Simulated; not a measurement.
# 128-atom supercell of rocksalt NaCl

Aim: the perfect cell at several levels of theory (PBEsol, HSE06 and r²SCAN), as the reference that defects and stacks are counted from.

All numbers are computed with an electronic-structure code (PAW, plane waves).

## Step 1: The system as built

128 atoms (64 Cl, 64 Na); a = 15.839 Å, b = 15.839 Å, c = 15.839 Å, α = 60.00°, β = 60.00°, γ = 60.00°.

Plan of the steps: (2) PBEsol single point at the Γ point alone, on 1 × NVIDIA GB300 Max-Q with 8 threads of Arm Neoverse-V2; (3) HSE06 single point at the Γ point alone, on 1 × NVIDIA GB300 Max-Q with 8 threads of Arm Neoverse-V2; (4) r²SCAN single point at the Γ point alone, on 1 × NVIDIA GB300 Max-Q with 8 threads of Arm Neoverse-V2.

## Step 2: Single point with PBEsol

in.yaml reads:

```yaml
crystal:
  lattice:
    - [0.000000, 11.200000, 11.200000]
    - [11.200000, 0.000000, 11.200000]
    - [11.200000, 11.200000, 0.000000]
  atoms:
    - { symbol: Cl, position: [0.375000, 0.125000, 0.125000] }
    - { symbol: Cl, position: [0.875000, 0.125000, 0.125000] }
    - { symbol: Cl, position: [0.125000, 0.375000, 0.375000] }
    - { symbol: Cl, position: [0.375000, 0.625000, 0.125000] }
    - { symbol: Cl, position: [0.375000, 0.125000, 0.625000] }
    - { symbol: Cl, position: [0.625000, 0.375000, 0.375000] }
    - { symbol: Cl, position: [0.875000, 0.625000, 0.125000] }
    - { symbol: Cl, position: [0.875000, 0.125000, 0.625000] }
    - { symbol: Cl, position: [0.125000, 0.875000, 0.375000] }
    - { symbol: Cl, position: [0.125000, 0.375000, 0.875000] }
    - { symbol: Cl, position: [0.375000, 0.625000, 0.625000] }
    - { symbol: Cl, position: [0.625000, 0.875000, 0.375000] }
    - { symbol: Cl, position: [0.625000, 0.375000, 0.875000] }
    - { symbol: Cl, position: [0.875000, 0.625000, 0.625000] }
    - { symbol: Cl, position: [0.125000, 0.875000, 0.875000] }
    - { symbol: Cl, position: [0.625000, 0.875000, 0.875000] }
    - { symbol: Cl, position: [0.125000, 0.375000, 0.125000] }
    - { symbol: Cl, position: [0.375000, 0.125000, 0.375000] }
    - { symbol: Cl, position: [0.625000, 0.375000, 0.125000] }
    - { symbol: Cl, position: [0.875000, 0.125000, 0.375000] }
    - { symbol: Cl, position: [0.125000, 0.875000, 0.125000] }
    - { symbol: Cl, position: [0.125000, 0.375000, 0.625000] }
    - { symbol: Cl, position: [0.375000, 0.625000, 0.375000] }
    - { symbol: Cl, position: [0.625000, 0.875000, 0.125000] }
    - { symbol: Cl, position: [0.375000, 0.125000, 0.875000] }
    - { symbol: Cl, position: [0.625000, 0.375000, 0.625000] }
    - { symbol: Cl, position: [0.875000, 0.625000, 0.375000] }
    - { symbol: Cl, position: [0.875000, 0.125000, 0.875000] }
    - { symbol: Cl, position: [0.125000, 0.875000, 0.625000] }
    - { symbol: Cl, position: [0.375000, 0.625000, 0.875000] }
    - { symbol: Cl, position: [0.625000, 0.875000, 0.625000] }
    - { symbol: Cl, position: [0.875000, 0.625000, 0.875000] }
    - { symbol: Cl, position: [0.125000, 0.125000, 0.375000] }
    - { symbol: Cl, position: [0.375000, 0.375000, 0.125000] }
    - { symbol: Cl, position: [0.625000, 0.125000, 0.375000] }
    - { symbol: Cl, position: [0.875000, 0.375000, 0.125000] }
    - { symbol: Cl, position: [0.125000, 0.625000, 0.375000] }
    - { symbol: Cl, position: [0.375000, 0.875000, 0.125000] }
    - { symbol: Cl, position: [0.125000, 0.125000, 0.875000] }
    - { symbol: Cl, position: [0.375000, 0.375000, 0.625000] }
    - { symbol: Cl, position: [0.625000, 0.625000, 0.375000] }
    - { symbol: Cl, position: [0.875000, 0.875000, 0.125000] }
    - { symbol: Cl, position: [0.625000, 0.125000, 0.875000] }
    - { symbol: Cl, position: [0.875000, 0.375000, 0.625000] }
    - { symbol: Cl, position: [0.125000, 0.625000, 0.875000] }
    - { symbol: Cl, position: [0.375000, 0.875000, 0.625000] }
    - { symbol: Cl, position: [0.625000, 0.625000, 0.875000] }
    - { symbol: Cl, position: [0.875000, 0.875000, 0.625000] }
    - { symbol: Cl, position: [0.125000, 0.125000, 0.125000] }
    - { symbol: Cl, position: [0.625000, 0.125000, 0.125000] }
    - { symbol: Cl, position: [0.125000, 0.625000, 0.125000] }
    - { symbol: Cl, position: [0.125000, 0.125000, 0.625000] }
    - { symbol: Cl, position: [0.375000, 0.375000, 0.375000] }
    - { symbol: Cl, position: [0.625000, 0.625000, 0.125000] }
    - { symbol: Cl, position: [0.625000, 0.125000, 0.625000] }
    - { symbol: Cl, position: [0.875000, 0.375000, 0.375000] }
    - { symbol: Cl, position: [0.125000, 0.625000, 0.625000] }
    - { symbol: Cl, position: [0.375000, 0.875000, 0.375000] }
    - { symbol: Cl, position: [0.375000, 0.375000, 0.875000] }
    - { symbol: Cl, position: [0.625000, 0.625000, 0.625000] }
    - { symbol: Cl, position: [0.875000, 0.875000, 0.375000] }
    - { symbol: Cl, position: [0.875000, 0.375000, 0.875000] }
    - { symbol: Cl, position: [0.375000, 0.875000, 0.875000] }
    - { symbol: Cl, position: [0.875000, 0.875000, 0.875000] }
    - { symbol: Na, position: [0.000000, 0.000000, 0.000000] }
    - { symbol: Na, position: [0.500000, 0.000000, 0.000000] }
    - { symbol: Na, position: [0.000000, 0.500000, 0.000000] }
    - { symbol: Na, position: [0.000000, 0.000000, 0.500000] }
    - { symbol: Na, position: [0.250000, 0.250000, 0.250000] }
    - { symbol: Na, position: [0.500000, 0.500000, 0.000000] }
    - { symbol: Na, position: [0.500000, 0.000000, 0.500000] }
    - { symbol: Na, position: [0.750000, 0.250000, 0.250000] }
    - { symbol: Na, position: [0.000000, 0.500000, 0.500000] }
    - { symbol: Na, position: [0.250000, 0.750000, 0.250000] }
    - { symbol: Na, position: [0.250000, 0.250000, 0.750000] }
    - { symbol: Na, position: [0.500000, 0.500000, 0.500000] }
    - { symbol: Na, position: [0.750000, 0.750000, 0.250000] }
    - { symbol: Na, position: [0.750000, 0.250000, 0.750000] }
    - { symbol: Na, position: [0.250000, 0.750000, 0.750000] }
    - { symbol: Na, position: [0.750000, 0.750000, 0.750000] }
    - { symbol: Na, position: [0.000000, 0.000000, 0.250000] }
    - { symbol: Na, position: [0.250000, 0.250000, 0.000000] }
    - { symbol: Na, position: [0.500000, 0.000000, 0.250000] }
    - { symbol: Na, position: [0.750000, 0.250000, 0.000000] }
    - { symbol: Na, position: [0.000000, 0.500000, 0.250000] }
    - { symbol: Na, position: [0.250000, 0.750000, 0.000000] }
    - { symbol: Na, position: [0.000000, 0.000000, 0.750000] }
    - { symbol: Na, position: [0.250000, 0.250000, 0.500000] }
    - { symbol: Na, position: [0.500000, 0.500000, 0.250000] }
    - { symbol: Na, position: [0.750000, 0.750000, 0.000000] }
    - { symbol: Na, position: [0.500000, 0.000000, 0.750000] }
    - { symbol: Na, position: [0.750000, 0.250000, 0.500000] }
    - { symbol: Na, position: [0.000000, 0.500000, 0.750000] }
    - { symbol: Na, position: [0.250000, 0.750000, 0.500000] }
    - { symbol: Na, position: [0.500000, 0.500000, 0.750000] }
    - { symbol: Na, position: [0.750000, 0.750000, 0.500000] }
    - { symbol: Na, position: [0.000000, 0.250000, 0.000000] }
    - { symbol: Na, position: [0.250000, 0.000000, 0.250000] }
    - { symbol: Na, position: [0.500000, 0.250000, 0.000000] }
    - { symbol: Na, position: [0.750000, 0.000000, 0.250000] }
    - { symbol: Na, position: [0.000000, 0.750000, 0.000000] }
    - { symbol: Na, position: [0.000000, 0.250000, 0.500000] }
    - { symbol: Na, position: [0.250000, 0.500000, 0.250000] }
    - { symbol: Na, position: [0.500000, 0.750000, 0.000000] }
    - { symbol: Na, position: [0.250000, 0.000000, 0.750000] }
    - { symbol: Na, position: [0.500000, 0.250000, 0.500000] }
    - { symbol: Na, position: [0.750000, 0.500000, 0.250000] }
    - { symbol: Na, position: [0.750000, 0.000000, 0.750000] }
    - { symbol: Na, position: [0.000000, 0.750000, 0.500000] }
    - { symbol: Na, position: [0.250000, 0.500000, 0.750000] }
    - { symbol: Na, position: [0.500000, 0.750000, 0.500000] }
    - { symbol: Na, position: [0.750000, 0.500000, 0.750000] }
    - { symbol: Na, position: [0.250000, 0.000000, 0.000000] }
    - { symbol: Na, position: [0.750000, 0.000000, 0.000000] }
    - { symbol: Na, position: [0.000000, 0.250000, 0.250000] }
    - { symbol: Na, position: [0.250000, 0.500000, 0.000000] }
    - { symbol: Na, position: [0.250000, 0.000000, 0.500000] }
    - { symbol: Na, position: [0.500000, 0.250000, 0.250000] }
    - { symbol: Na, position: [0.750000, 0.500000, 0.000000] }
    - { symbol: Na, position: [0.750000, 0.000000, 0.500000] }
    - { symbol: Na, position: [0.000000, 0.750000, 0.250000] }
    - { symbol: Na, position: [0.000000, 0.250000, 0.750000] }
    - { symbol: Na, position: [0.250000, 0.500000, 0.500000] }
    - { symbol: Na, position: [0.500000, 0.750000, 0.250000] }
    - { symbol: Na, position: [0.500000, 0.250000, 0.750000] }
    - { symbol: Na, position: [0.750000, 0.500000, 0.500000] }
    - { symbol: Na, position: [0.000000, 0.750000, 0.750000] }
    - { symbol: Na, position: [0.500000, 0.750000, 0.750000] }
kpoints:
  mp_grid: { grid: [1, 1, 1] }
hamiltonian:
  xc: pbesol
scf:
  occupations: { method: fermi_dirac, width: 0.01 }
output:
  forces: true
  eigenvalues: true
  stress: true
  populations: true
  eigenstates: { kpoints: [[0, 0, 0]], e_range: [-6.0, 6.0], localisation: true }
```

From the report of the run (the log itself wasn't saved):

| item | value |
| --- | --- |
| plane waves | 55009 |
| k points | 1 |
| bands | 640 |
| electrons | 1024 |
| SCF iterations | 7 |
| free energy (eV) | -162578.2117 |
| E at zero smearing (eV) | -162578.2117 |
| Fermi energy (eV) | 3.727 |
| largest force (eV/Å) | 0.000 on atom 1 |
| pressure (GPa) | 0.06 |

Wall time 9 s (1 × NVIDIA GB300 Max-Q with 8 threads of Arm Neoverse-V2, shared host); peak host memory 3.1 GiB.

Top filled level 1.214 eV, lowest empty level 6.228 eV: 5.01 eV apart at the Γ point alone.

Frontier states and how far they spread:

| level (eV) | spin | filling | atoms sharing it | main element | its share | largest atom |
| --- | --- | --- | --- | --- | --- | --- |
| -0.15 | both | 2.00 | 43.9 | Cl | 0.94 | – |
| -0.15 | both | 2.00 | 45.6 | Cl | 0.94 | – |
| -0.15 | both | 2.00 | 46.5 | Cl | 0.94 | – |
| -0.15 | both | 2.00 | 50.6 | Cl | 0.94 | – |
| 0.00 | both | 2.00 | 70.9 | Cl | 0.95 | – |
| 0.00 | both | 2.00 | 70.9 | Cl | 0.95 | – |
| 0.00 | both | 2.00 | 70.9 | Cl | 0.95 | – |
| 5.01 | both | 0.00 | 125.3 | Na | 0.57 | – |

## Step 3: HSE06 on the same atoms

Edit in.yaml of step 2 so:

```diff
@@ -137,3 +137,3 @@
 hamiltonian:
-  xc: pbesol
+  xc: hse06
 scf:
@@ -143,3 +143,2 @@
   eigenvalues: true
-  stress: true
   populations: true
```

From the report of the run (the log itself wasn't saved):

| item | value |
| --- | --- |
| plane waves | 55009 |
| k points | 1 |
| bands | 640 |
| electrons | 1024 |
| SCF iterations | 11 |
| outer exchange loops | 2 |
| free energy (eV) | -164511.6280 |
| E at zero smearing (eV) | -164511.6280 |
| Fermi energy (eV) | 3.569 |
| largest force (eV/Å) | 0.000 on atom 1 |

It took 2.2 min on 1 × NVIDIA GB300 Max-Q with 8 threads of Arm Neoverse-V2, shared host; peak host memory 9.3 GiB.

Top filled level 0.277 eV, lowest empty level 6.849 eV: 6.57 eV apart at the Γ point alone.

The states next to the gap (eigenstates.tsv), from the top filled level:

| level (eV) | spin | filling | atoms sharing it | main element | its share | largest atom |
| --- | --- | --- | --- | --- | --- | --- |
| -0.15 | both | 2.00 | 47.9 | Cl | 0.94 | – |
| -0.15 | both | 2.00 | 55.1 | Cl | 0.94 | – |
| -0.15 | both | 2.00 | 55.5 | Cl | 0.94 | – |
| -0.15 | both | 2.00 | 57.0 | Cl | 0.94 | – |
| 0.00 | both | 2.00 | 70.9 | Cl | 0.95 | – |
| 0.00 | both | 2.00 | 70.9 | Cl | 0.95 | – |
| 0.00 | both | 2.00 | 70.9 | Cl | 0.95 | – |
| 6.57 | both | 0.00 | 125.2 | Na | 0.57 | – |

## Step 4: Single point with r²SCAN

Edit in.yaml of step 3 so:

```diff
@@ -137,3 +137,3 @@
 hamiltonian:
-  xc: hse06
+  xc: r2scan
 scf:
```

From the report of the run (the log itself wasn't saved):

| item | value |
| --- | --- |
| plane waves | 71297 |
| k points | 1 |
| bands | 640 |
| electrons | 1024 |
| SCF iterations | 7 |
| free energy (eV) | -164884.8610 |
| E at zero smearing (eV) | -164884.8610 |
| Fermi energy (eV) | 3.843 |
| largest force (eV/Å) | 0.000 on atom 1 |

It took 17 s on 1 × NVIDIA GB300 Max-Q with 8 threads of Arm Neoverse-V2, shared host; peak host memory 7.5 GiB.

Top filled level 0.844 eV, lowest empty level 6.830 eV: 5.99 eV apart at the Γ point alone.

The states next to the gap (eigenstates.tsv), from the top filled level:

| level (eV) | spin | filling | atoms sharing it | main element | its share | largest atom |
| --- | --- | --- | --- | --- | --- | --- |
| -0.15 | both | 2.00 | 40.5 | Cl | 0.94 | – |
| -0.15 | both | 2.00 | 52.6 | Cl | 0.94 | – |
| -0.15 | both | 2.00 | 55.0 | Cl | 0.94 | – |
| -0.15 | both | 2.00 | 55.5 | Cl | 0.94 | – |
| 0.00 | both | 2.00 | 70.9 | Cl | 0.95 | – |
| 0.00 | both | 2.00 | 70.9 | Cl | 0.95 | – |
| 0.00 | both | 2.00 | 70.9 | Cl | 0.95 | – |
| 5.99 | both | 0.00 | 125.4 | Na | 0.57 | – |

## Step 5: Outcome

| level | time | top filled to lowest empty (eV) | energy (eV/atom) | pressure (GPa) |
| --- | --- | --- | --- | --- |
| PBEsol | 9 s (GPU) | 5.01 | -1270.1423 | 0.06 |
| HSE06 | 2.2 min (GPU) | 6.57 | -1285.2471 | - |
| r²SCAN | 17 s (GPU) | 5.99 | -1288.1630 | - |

At the same k points, PBEsol gives a spacing 1.56 eV smaller and r²SCAN gives a spacing 0.59 eV smaller than the 6.57 eV of HSE06. The price of HSE06 is about 15 times the time of PBEsol here. With one k point the spacing samples only the states that fold onto it, so it can exceed the gap over the zone.
